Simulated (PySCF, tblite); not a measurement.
**C₆H₈GeN₂: geometry, infrared bands and NMR shifts**

What infrared bands and NMR shifts should C₆H₈GeN₂ (`C=[N][Ge@@H]1[CH2]C=C[C@@H]1C#N`) show?

Computed with tblite 0.8.0 and PySCF 2.14.0, with density-fitted response routines of our own, on a single molecule in the gas phase. Atoms are numbered from 0 throughout.

### Step 1. Starting geometry

17 atoms, charge 0, multiplicity 1; geometry from: force field or distance geometry start.

Bonds of the start (Å): C0–N1 1.29, N1–Ge2 1.85, Ge2–C3 1.92, C3–C4 1.49, C4–C5 1.35, C5–C6 1.51, C6–C7 1.46, C7–N8 1.16, C6–Ge2 1.94, C0–H9 1.09, C0–H10 1.07, Ge2–H11 1.55, C3–H12 1.13, C3–H13 1.12, C4–H14 1.08, C5–H15 1.08, C6–H16 1.11.

### Step 2. Geometry optimisation with GFN2-xTB

The job: settings as JSON, then the geometry in Å.

```
{"job": {"kind": "relax", "xc": "GFN2-xTB", "basis": "xTB"}, "charge": 0, "multiplicity": 1}
C      2.412900    -0.380000    -0.708500
N      2.116000     0.742600    -0.149100
Ge     0.458000     1.052200     0.604900
C     -0.135200    -0.440300     1.649200
C     -1.289900    -1.022300     0.901900
C     -1.700400    -0.408600    -0.230800
C     -0.985600     0.838900    -0.676000
C     -0.457500     0.679600    -2.027700
N     -0.046800     0.545100    -3.104900
H      1.666800    -1.176600    -0.769600
H      3.387800    -0.530700    -1.132400
H      0.376500     2.401600     1.362500
H     -0.474000    -0.105400     2.669300
H      0.682500    -1.198200     1.747900
H     -1.798900    -1.902500     1.253900
H     -2.545200    -0.791300    -0.776200
H     -1.673700     1.708100    -0.624100
```

Launch:

```bash
$ OMP_NUM_THREADS=1 python probes_run.py task.json out
```

One launch serves the whole session: the jobs run in the order shown.

What it wrote:

```text
step      E/eV     max force
  0    -668.52532    2.549
  1    -668.62789    4.794
  2    -668.69964    3.570
  3    -668.75234    1.793
  4    -668.79688    0.407
  5    -668.81291    0.343
  6    -668.83533    0.444
  7    -668.84451    0.244
  8    -668.85191    0.218
  9    -668.86024    0.403
 10    -668.86802    0.383
 11    -668.87338    0.202
 12    -668.87651    0.120
 13    -668.87895    0.161
 14    -668.88220    0.202
 15    -668.88527    0.162
 16    -668.88758    0.124
 17    -668.88904    0.122
 18    -668.89014    0.107
 19    -668.89125    0.112
 20    -668.89254    0.106
 21    -668.89380    0.097
 22    -668.89478    0.081
 23    -668.89554    0.068
 24    -668.89634    0.081
 25    -668.89737    0.095
 26    -668.89864    0.119
 27    -668.90001    0.098
 28    -668.90144    0.101
 29    -668.90296    0.103
 30    -668.90451    0.111
 31    -668.90579    0.114
 32    -668.90677    0.077
 33    -668.90775    0.073
 34    -668.90901    0.109
 35    -668.91049    0.116
 36    -668.91179    0.096
 37    -668.91270    0.062
 38    -668.91341    0.085
 39    -668.91419    0.117
 40    -668.91514    0.116
 41    -668.91602    0.092
 42    -668.91669    0.057
 43    -668.91724    0.055
 44    -668.91775    0.072
 45    -668.91818    0.067
 46    -668.91846    0.045
 47    -668.91867    0.050
 48    -668.91896    0.061
 49    -668.91935    0.073
 50    -668.91976    0.050
 51    -668.92009    0.085
 52    -668.92037    0.060
 53    -668.92069    0.056
 54    -668.92111    0.065
 55    -668.92145    0.065
 56    -668.92186    0.057
 57    -668.92230    0.076
 58    -668.92290    0.086
 59    -668.92357    0.063
 60    -668.92418    0.064
 61    -668.92467    0.055
 62    -668.92516    0.071
 63    -668.92564    0.072
 64    -668.92603    0.087
 65    -668.92656    0.074
 66    -668.92733    0.088
 67    -668.92903    0.137
 68    -668.93063    0.151
 69    -668.93275    0.116
 70    -668.93461    0.137
 71    -668.93528    0.180
 72    -668.93695    0.301
 73    -668.93992    0.126
 74    -668.94255    0.085
 75    -668.94891    0.424
 76    -668.95328    0.164
 77    -668.95689    0.113
 78    -668.95711    0.446
 79    -668.96085    0.258
 80    -668.96233    0.143
 81    -668.96428    0.140
 82    -668.96592    0.157
 83    -668.96716    0.103
 84    -668.96820    0.120
 85    -668.96948    0.124
 86    -668.97046    0.119
 87    -668.97134    0.086
 88    -668.97195    0.070
 89    -668.97237    0.072
 90    -668.97265    0.075
 91    -668.97302    0.042
 92    -668.97345    0.036
 93    -668.97371    0.045
 94    -668.97397    0.053
 95    -668.97430    0.046
 96    -668.97474    0.051
 97    -668.97510    0.042
 98    -668.97531    0.031
 99    -668.97544    0.024
100    -668.97555    0.031
101    -668.97564    0.023
102    -668.97570    0.021
103    -668.97575    0.014
104    -668.97579    0.034
105    -668.97582    0.052
106    -668.97586    0.020
107    -668.97588    0.016
108    -668.97589    0.013
109    -668.97591    0.012
110    -668.97593    0.009
```

Along the way: (not every step is listed)

```csv
step,energy from step 0 (eV),largest force (eV/Å)
0,0.0000,2.5488
1,-0.1026,4.7938
2,-0.1743,3.5697
3,-0.2270,1.7931
4,-0.2716,0.4072
5,-0.2876,0.3434
6,-0.3100,0.4437
7,-0.3192,0.2437
8,-0.3266,0.2177
17,-0.3637,0.1217
26,-0.3733,0.1192
35,-0.3852,0.1164
44,-0.3924,0.0724
53,-0.3954,0.0556
62,-0.3998,0.0708
71,-0.4100,0.1803
80,-0.4370,0.1425
89,-0.4470,0.0716
98,-0.4500,0.0312
105,-0.4505,0.0516
106,-0.4505,0.0199
107,-0.4506,0.0164
108,-0.4506,0.0132
109,-0.4506,0.0124
110,-0.4506,0.0093
```

Close pairs (by a distance rule), those that changed most:

```csv
bond,before (Å),after (Å),change (Å)
Ge2–C6,1.942,2.045,+0.103
Ge2–C3,1.916,1.994,+0.078
Ge2–H11,1.550,1.513,-0.037
C0–N1,1.289,1.254,-0.035
C3–H12,1.126,1.091,-0.035
C6–C7,1.460,1.426,-0.034
C4–C5,1.352,1.323,-0.029
C3–H13,1.119,1.091,-0.029
```

The next job starts from the end point, and lists it.

### Step 3. Harmonic vibrations with GFN2-xTB

The job: settings as JSON, then the geometry in Å.

```
{"job": {"kind": "ir", "xc": "GFN2-xTB", "basis": "xTB"}, "charge": 0, "multiplicity": 1}
C      2.726670    -0.073308    -0.902759
N      2.237222     0.375360     0.160497
Ge     0.534645     0.859901     0.609660
C     -0.310342    -0.506869     1.790264
C     -1.523672    -0.942832     1.029132
C     -1.859829    -0.379455    -0.119698
C     -1.024205     0.726729    -0.707435
C     -0.584532     0.392730    -2.022487
N     -0.202913     0.099767    -3.062742
H      2.181582    -0.229786    -1.834283
H      3.784253    -0.329353    -0.918624
H      0.724612     2.237732     1.205280
H     -0.598178    -0.097647     2.759355
H      0.346617    -1.355606     1.983992
H     -2.123111    -1.735039     1.456383
H     -2.728557    -0.693437    -0.681160
H     -1.587262     1.663145    -0.755287
```

What it wrote:

```text
mode    cm-1     km/mol
  1      22.2      2.45
  2      88.1      5.49
  3      95.5      5.40
  4     119.4      1.90
  5     139.0     26.71
  6     179.6      0.77
  7     295.1     20.11
  8     317.2     14.68
  9     360.7      1.27
 10     399.6      7.66
 11     467.2      6.63
 12     496.1     42.97
 13     523.3     12.16
 14     535.9     17.63
 15     557.9     83.07
 16     597.7     31.23
 17     682.8    109.13
 18     709.8     80.75
 19     741.6     34.81
 20     778.4     18.39
 21     904.7      0.50
 22     955.8      4.69
 23     997.1      9.37
 24    1005.8     11.83
 25    1019.0     49.05
 26    1054.9      8.76
 27    1081.1     10.89
 28    1138.7      9.03
 29    1153.7      1.98
 30    1191.1     25.71
 31    1213.2      3.80
 32    1311.3     17.92
 33    1431.4      8.17
 34    1439.3      1.81
 35    1700.9     19.53
 36    1715.7     63.77
 37    1911.3    395.49
 38    2378.6    313.94
 39    2915.7     15.89
 40    2927.1     29.21
 41    2953.7     25.55
 42    2965.0     55.52
 43    2974.6     18.04
 44    3055.4     19.42
 45    3071.5     75.32
```

Which atoms move in the most intense modes:

```csv
cm⁻¹,km/mol,atoms
558,83.1,"H11 41 %, C7 11 %, C3 11 %, C5 11 %"
683,109.1,H11 62 %
710,80.8,"H14 20 %, H13 14 %, C3 13 %, H11 12 %"
1716,63.8,"C0 51 %, N1 46 %"
1911,395.5,H11 99 %
2379,313.9,"C7 60 %, N8 39 %"
2965,55.5,H10 92 %
3072,75.3,"H15 66 %, H14 26 %"
```

### Step 4. Nuclear shieldings: PBE0/pcSseg-1

Settings changed since step 3:

```diff
@@ -1,2 +1,2 @@
-{"job": {"kind": "ir", "xc": "GFN2-xTB", "basis": "xTB"}, "charge": 0, "multiplicity": 1}
+{"job": {"kind": "nmr", "xc": "PBE0", "basis": "pcSseg-1"}, "charge": 0, "multiplicity": 1}
 C      2.726670    -0.073308    -0.902759
```

Method: GIAO PBE0/pcSseg-1 NMR shielding, non-relativistic, gas phase.

What it wrote:

```text
coarse grid: 68512 points
cycle   1  E = -2418.8510720095  dE =  6.122e-01  |g| = 1.021e+00  |ddm| = 4.060e+00
cycle   2  E = -2418.6318462797  dE =  2.192e-01  |g| = 1.420e+00  |ddm| = 1.638e+00
cycle   3  E = -2418.9374937783  dE = -3.056e-01  |g| = 4.123e-01  |ddm| = 1.256e+00
cycle   4  E = -2418.9727276346  dE = -3.523e-02  |g| = 9.726e-02  |ddm| = 3.281e-01
cycle   5  E = -2418.9741945019  dE = -1.467e-03  |g| = 3.363e-02  |ddm| = 8.346e-02
cycle   6  E = -2418.9744198818  dE = -2.254e-04  |g| = 9.464e-03  |ddm| = 2.935e-02
cycle   7  E = -2418.9744389877  dE = -1.911e-05  |g| = 2.145e-03  |ddm| = 9.054e-03
cycle   8  E = -2418.9744400062  dE = -1.018e-06  |g| = 6.446e-04  |ddm| = 2.116e-03
final grid: 145248 points
cycle   9  E = -2418.9744386150  dE =  1.267e-07  |g| = 1.046e-03  |ddm| = 2.197e-03
cycle  10  E = -2418.9744380143  dE =  6.007e-07  |g| = 1.902e-03  |ddm| = 2.253e-03
cycle  11  E = -2418.9744388748  dE = -8.605e-07  |g| = 2.155e-04  |ddm| = 1.459e-03
cycle  12  E = -2418.9744388845  dE = -9.726e-09  |g| = 4.387e-05  |ddm| = 1.664e-04
cycle  13  E = -2418.9744388850  dE = -4.566e-10  |g| = 7.210e-06  |ddm| = 4.195e-05
converged SCF energy = -2418.9744388850

GIAO shielding tensors (ppm)
atom      isotropic    diamagn.    paramagn.     s11        s22        s33       span
  0 C        6.688     254.956    -248.267    -91.945    -19.422    131.432    223.378
  1 N     -155.070     332.646    -487.716   -537.740   -171.449    243.979    781.719
  2 Ge    1373.693    2754.603   -1380.909   1318.948   1375.423   1426.709    107.762
  3 C      162.439     253.082     -90.643    150.313    155.228    181.777     31.464
  4 C       44.466     254.969    -210.503    -63.871     51.320    145.950    209.821
  5 C       52.515     254.674    -202.158    -52.961     77.000    133.508    186.469
  6 C      169.000     254.274     -85.274    159.157    168.358    179.485     20.328
  7 C       61.522     262.925    -201.403    -58.249    -50.470    293.284    351.532
  8 N      -27.099     341.112    -368.211   -188.363   -179.986    287.052    475.415
  9 H       22.201      33.081     -10.880     18.123     21.902     26.577      8.454
 10 H       22.671      27.673      -5.003     21.601     22.632     23.779      2.178
 11 H       25.952      28.671      -2.719     19.912     20.531     37.413     17.501
 12 H       29.617      29.598       0.019     24.753     27.044     37.054     12.301
 13 H       29.748      31.020      -1.272     25.235     27.209     36.800     11.565
 14 H       25.284      29.928      -4.644     22.739     26.258     26.856      4.117
 15 H       25.682      30.397      -4.715     22.841     26.549     27.657      4.815
 16 H       29.136      29.953      -0.817     24.975     26.611     35.822     10.847
```

Wall time 87 s (1 thread of Arm Neoverse V1, shared host); peak memory 0.92 GiB.

The references, computed at this level on geometries of the same kind, shield at (ppm): 1H TMS 31.72, 13C TMS 186.9, 15N NH3 267.7, 73Ge GeMe4 1331. Their shielding less the atom's gives the shift. The references are single molecules in the gas phase, so shifts against H2O, NH3, PH3, H3PO4 or CFCl3 are not on the usual liquid scales and can be off by tens of ppm.

```csv
atoms,environment,σ (ppm),δ (ppm)
C0,C=N carbon,6.7,180.2
C4,alkene CH,44.5,142.5
C5,alkene CH,52.5,134.4
C7,nitrile carbon,61.5,125.4
C3,allylic sp3 CH2 bonded to Ge,162.4,24.5
C6,allylic sp3 CH bonded to Ge,169.0,17.9
H9,hydrogen on a C=N carbon,22.20,9.52
H10,hydrogen on a C=N carbon,22.67,9.05
H14,hydrogen on an alkene CH,25.28,6.43
H15,hydrogen on an alkene CH,25.68,6.03
H11,"hydrogen on a germanium bonded to 2 C, N, in a 5-membered ring",25.95,5.77
H16,hydrogen on an allylic sp3 CH bonded to Ge,29.14,2.58
H12,hydrogen on an allylic sp3 CH2 bonded to Ge,29.62,2.10
H13,hydrogen on an allylic sp3 CH2 bonded to Ge,29.75,1.97
N1,imine nitrogen,-155.1,422.8
N8,nitrile nitrogen,-27.1,294.8
Ge2,"germanium bonded to 2 C, N, H, in a 5-membered ring",1374,-43
```

The run also stored atomic charges by several schemes (e):

```csv
atoms,Mulliken,IAO,Hirshfeld,ESP fit
C0,0.05,-0.08,0.02,0.33
N1,-0.63,-0.47,-0.24,-0.58
Ge2,0.91,0.89,0.43,0.46
C3,-0.46,-0.52,-0.15,-0.19
C4,-0.14,-0.14,-0.04,-0.08
C5,-0.04,-0.16,-0.05,-0.28
C6,-0.56,-0.41,-0.09,0.00
C7,0.15,0.14,0.07,0.34
N8,-0.28,-0.28,-0.24,-0.50
```

Mayer bond orders: C0–N1 1.93, N1–Ge2 0.93, Ge2–C3 0.93, C3–C4 1.01, C4–C5 1.92, C5–C6 0.95, C6–C7 0.97, C7–N8 3.01, C6–Ge2 0.73.

Ring of atoms Ge2, C3, C4, C5, C6: NICS(0) -3.0, NICS(1) -3.2, NICS(1)zz -2.1 ppm (means of both faces).

The fields below are evaluated on a grid from the run's orbitals.

Frontier orbitals at PBE0/pcSseg-1, with the share of their density that lies nearest to each atom:

```csv
orbital,energy (eV),lies on
HOMO,-6.98,"N1 55 %; H9, H10 about 9 % each; C6 9 %"
LUMO,-0.84,"C0 36 %; N1 32 %; H9, H10 about 9 % each"
```

ELF in a plane through or near 7 of the atoms.

Values, 10 rows by 14 columns:
```
0.00 0.00 0.00 0.00 0.00 0.00 0.00 0.00 0.00 0.00 0.00 0.00 0.00 0.00
0.00 0.00 0.00 0.00 0.09 0.57 0.40 0.07 0.00 0.00 0.00 0.00 0.00 0.00
0.00 0.00 0.00 0.00 0.69 0.95 0.74 0.41 0.01 0.21 0.07 0.00 0.00 0.00
0.00 0.00 0.00 0.00 0.08 0.65 0.82 0.50 0.23 1.00 0.98 0.00 0.00 0.00
0.00 0.00 0.01 0.81 1.00 0.07 0.08 0.07 0.63 0.57 0.09 0.00 0.00 0.00
0.00 0.00 0.81 0.82 0.30 0.29 0.06 0.04 0.61 0.24 0.91 0.16 0.00 0.00
0.00 0.00 0.99 0.97 0.38 0.57 0.04 0.62 0.66 0.30 0.30 0.03 0.00 0.00
0.00 0.00 0.00 0.00 0.05 0.16 0.01 0.91 0.79 0.11 0.01 0.00 0.00 0.00
0.00 0.00 0.00 0.00 0.00 0.00 0.00 0.01 0.02 0.01 0.00 0.00 0.00 0.00
0.00 0.00 0.00 0.00 0.00 0.00 0.00 0.00 0.00 0.00 0.00 0.00 0.00 0.00
```
The map spans 12.6 Å across and 10.8 Å up, centred on the molecule. Atoms in the plane (x, y in Å): C0 (-2.8, -0.5), C4 (1.9, -0.3), N8 (-1.2, 2.8), H9 (-2.7, 0.6), H10 (-3.7, -1.0), H13 (0.8, -2.1), H15 (2.2, 1.7).

log10 of the density (e/Å³) in the same plane.

Ten even steps from '0' (-4.0) to '9' (1.0):
```
0000000000000000000000000000
0000000012232210000000000000
0000000134454432000000000000
0000000345676543211100000000
0000001356898654333321000000
0000001356898765455542100000
0000012346777765667753200000
0000134555566666778764200000
0001245776545556787654210000
0012456887544456788764320000
0014567887655556799875420000
0024678887665566788775320000
0014567666655567876654310000
0012344455554578875432100000
0001122334433466655431000000
0000001122222345544320000000
0000000000001223322100000000
0000000000000001110000000000
0000000000000000000000000000
0000000000000000000000000000
```
The map spans 12.6 Å across and 10.8 Å up, centred on the molecule. Atoms in the plane (x, y in Å): C0 (-2.8, -0.5), C4 (1.9, -0.3), N8 (-1.2, 2.8), H9 (-2.7, 0.6), H10 (-3.7, -1.0), H13 (0.8, -2.1), H15 (2.2, 1.7).

On the surface of density 0.002 e/bohr³ the electrostatic potential runs from -1.78 V near N8 to 1.24 V near H16.

### Step 5. Results

| quantity | value |
| --- | --- |
| strongest single infrared mode (GFN2-xTB) | 1911 cm⁻¹, 395 km/mol |
| zero-point energy (GFN2-xTB) | 75.2 kcal/mol |
| 13C shifts against TMS (PBE0/pcSseg-1) | 180.2, 142.5, 134.4, 125.4, 24.5, 17.9 ppm |
| 1H shifts against TMS (PBE0/pcSseg-1) | 9.52, 9.05, 6.43, 6.03, 5.77, 2.58, 2.10, 1.97 ppm |
| 15N shifts against NH3 (PBE0/pcSseg-1) | 422.8, 294.8 ppm |
| 73Ge shifts against GeMe4 (PBE0/pcSseg-1) | -43 ppm |
| surface potential, least and greatest | -1.78 V and 1.24 V |

In words: The optimisation took 110 steps and gained 0.451 eV; among the close pairs (by a distance rule), Ge2–C6 changed most, from 1.942 to 2.045 Å. All 45 modes are real, so the xTB geometry is a minimum. The strongest single mode, at 1911 cm⁻¹, moves mainly H11. GFN2-xTB is a fitted tight-binding method: band positions and strengths are rough. Its intensities can rank the bands wrongly. At PBE0/pcSseg-1: Shielding is most anisotropic at N1 (span 782 ppm, paramagnetic term -488 ppm). By nearest atom (PBE0/pcSseg-1), the HOMO sits on N1 55 %; H9, H10 about 9 % each and the LUMO on C0 36 %; N1 32 %. Spin-orbit coupling is left out, which matters for shieldings and couplings at and beside the heavy atoms.
